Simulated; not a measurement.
# CH4O2SSi: single point from an input written key by key

The task is a single point from an input written key by key, for CH4O2SSi.

Program: the Python package of the program. Level of theory: MP2/def2-SVP. These are calculated values, not measurements.

## Step 1: Starting point

Bond lengths: O1–C2 1.277 Å, C2–S3 1.623 Å, C2–O4 1.358 Å, O4–Si5 1.605 Å, O1–H6 1.006 Å, Si5–H7 1.509 Å, Si5–H8 1.461 Å, Si5–H9 1.510 Å. Angles: O1–C2–S3 117.8°, O1–C2–O4 113.8°, S3–C2–O4 128.3°, C2–O1–H6 111.7°, C2–O4–Si5 133.6°, O4–Si5–H7 108.2°, O4–Si5–H8 111.8°, O4–Si5–H9 109.4°, H7–Si5–H8 107.6°, H7–Si5–H9 108.5°, H8–Si5–H9 111.3°.

Input file input.yaml:

```yaml
crystal:
  periodic: [false, false, false]
  atoms:
    - { symbol: O, position_ang: [-1.8671, 1.2591, 0.338] }
    - { symbol: C, position_ang: [-0.7312, 0.7028, 0.5128] }
    - { symbol: S, position_ang: [0.0536, 1.0026, 1.9019] }
    - { symbol: O, position_ang: [-0.3252, -0.0574, -0.5369] }
    - { symbol: Si, position_ang: [0.9463, -1.0029, -0.792] }
    - { symbol: H, position_ang: [-2.106, 1.8645, 1.1051] }
    - { symbol: H, position_ang: [2.1869, -0.1434, -0.766] }
    - { symbol: H, position_ang: [0.8853, -1.6513, -2.0998] }
    - { symbol: H, position_ang: [1.0459, -2.0203, 0.3198] }
basis:
  gaussian: { orbitals: def2-SVP }
correlation:
  method: mp2
output:
  forces: true
```

## Step 2: The code

Contents of run_deck.py:

```python
'''CH4O2SSi through the session interface.'''

import dft as az
import numpy as np


def main() -> None:
    session = az.Session.from_deck('input.yaml')
    r = session.plan(threads=1).execute().report

    print(f'E = {r["free_energy_ev"]:.6f} eV = {r["free_energy_ev"] / 27.211386246:.7f} Ha')
    print('converged:', r['converged'], ' doubts:', r['published_state_doubts'] or 'none')
    symbols = ['O', 'C', 'S', 'O', 'Si', 'H', 'H', 'H', 'H']
    parts = r['correlation']
    for name in ('random_phase', 'coupled_cluster', 'perturbative'):
        if name in parts:
            print(f'{name:16s} {parts[name]["energy"]["hartree"]:12.7f} Ha')
    if 'second_order' in parts:
        pair = parts['second_order']
        print(f'MP2 same spin {pair["same_spin"]["hartree"]:.7f} Ha, opposite spin {pair["opposite_spin"]["hartree"]:.7f} Ha')

    print('forces (eV/A)')
    for symbol, f in zip(symbols, r['forces_ev_ang']):
        print(f'  {symbol:2s} {f[0]:9.4f} {f[1]:9.4f} {f[2]:9.4f}')
    charges = r['charge_distribution']
    print('dipole moment', round(4.803205 * float(np.linalg.norm(charges['dipole_moment_e_ang'])), 3), 'D')
    print('Mulliken:', [(s, round(q, 3)) for s, q in zip(symbols, charges['mulliken_charges_e'])])


if __name__ == '__main__':
    main()
```

## Step 3: Launch

The run is started by

```
$ python run_deck.py
```

What it wrote:

```text
E = -23857.717267 eV = -876.7549382 Ha
converged: True  doubts: none
MP2 same spin -0.1828274 Ha, opposite spin -0.5342725 Ha
forces (eV/A)
  O    -3.5354    1.5354   -1.1601
  C     2.3163   -0.8211    0.4867
  S     1.4030   -0.4734    0.6975
  O    -3.7361    2.6220    1.0718
  Si    3.5692   -1.4758    0.8151
  H     0.8452   -1.2790   -1.1365
  H    -0.3944   -0.3433   -0.0362
  H    -0.3807   -0.0473   -0.2210
  H    -0.0873    0.2825   -0.5173
dipole moment 1.33 D
Mulliken: [('O', -0.162), ('C', 0.277), ('S', -0.251), ('O', -0.46), ('Si', 0.745), ('H', 0.24), ('H', -0.132), ('H', -0.13), ('H', -0.127)]
```

Wall time 3.9 s (1 thread of Arm Neoverse V1, shared host); peak memory 0.26 GiB.

Lines on the test bed's own set-up are left out of the output.

## Step 4: Size and end state of the run

The report of the run holds:

| item | value |
| --- | --- |
| SCF cycles in all | 13 |
| orbitals (without the frozen core) | 85 |
| total energy (eV) | -23857.71727 |

## Step 5: Results

| quantity | value |
| --- | --- |
| total energy | -23857.7173 eV |
| largest force | 4.689 eV/Å |
| dipole moment | 1.33 D |

**Reading.** Forces reach 4.69 eV/Å, so the atoms aren't at rest. The geometry is a force-field or estimated start, not a minimum of this method, and the basis set is short of its limit.
